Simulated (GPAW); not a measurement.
Zr3MoC:

```
CELL_PARAMETERS angstrom
4.94251 0.00000 0.00000
0.00000 4.94251 0.00000
0.00000 0.00000 4.94251
ATOMIC_POSITIONS crystal
Zr 0.50000 0.00000 0.00000
Zr 0.00000 0.50000 0.00000
Zr 0.00000 0.00000 0.50000
Mo 0.00000 0.00000 0.00000
C 0.50000 0.50000 0.50000
```

The cell was built by a generator and needn't be a form met in nature.

- Program: GPAW 26.7.0
- Task: relaxation of cell and atoms
- Functional: BLYP
- Potentials or basis: PAW data sets generated in the run's folder for this functional
- Cutoff: 800 eV
- Basis: pw
- k mesh: 5 × 5 × 5
- Occupations: fermi-dirac, width 0.05 eV
- Spin: no spin polarisation

At the start: pressure 3.4 GPa; volume 24.15 Å³/atom.

Task: Where does the relaxation end?

Result: Over 3 steps the energy falls by 11.6 meV/atom and the volume is 25.24 Å³/atom (+4.5 %); space group Pm-3m (No. 221, to 0.05 Å).

Step by step:
| step | energy change (eV) | largest force (eV/Å) | pressure (GPa) | volume (Å³) |
| --- | --- | --- | --- | --- |
| 1 | 0.0000 | 0.0000 | 3.40 | 120.74 |
| 2 | -0.0108 | 0.0000 | 3.05 | 121.27 |
| 3 | -0.0580 | 0.0000 | 0.09 | 126.22 |

Final structure:
```yaml
crystal:
  lattice:
    - [5.01621, 0.00000, 0.00000]
    - [0.00000, 5.01621, 0.00000]
    - [0.00000, 0.00000, 5.01621]
  atoms:
    - { symbol: Zr, position: [0.50000, 0.00000, 0.00000] }
    - { symbol: Zr, position: [0.00000, 0.50000, 0.00000] }
    - { symbol: Zr, position: [0.00000, 0.00000, 0.50000] }
    - { symbol: Mo, position: [0.00000, 0.00000, 0.00000] }
    - { symbol: C, position: [0.50000, 0.50000, 0.50000] }
```

Caveat: the real-space grid changes only in steps as the cell moves.

Timing: the BLYP cell relaxation behind this (5 atoms in its input) took 4.1 min of wall time on one thread of Arm Neoverse V1. The host was shared, so the time is rough.
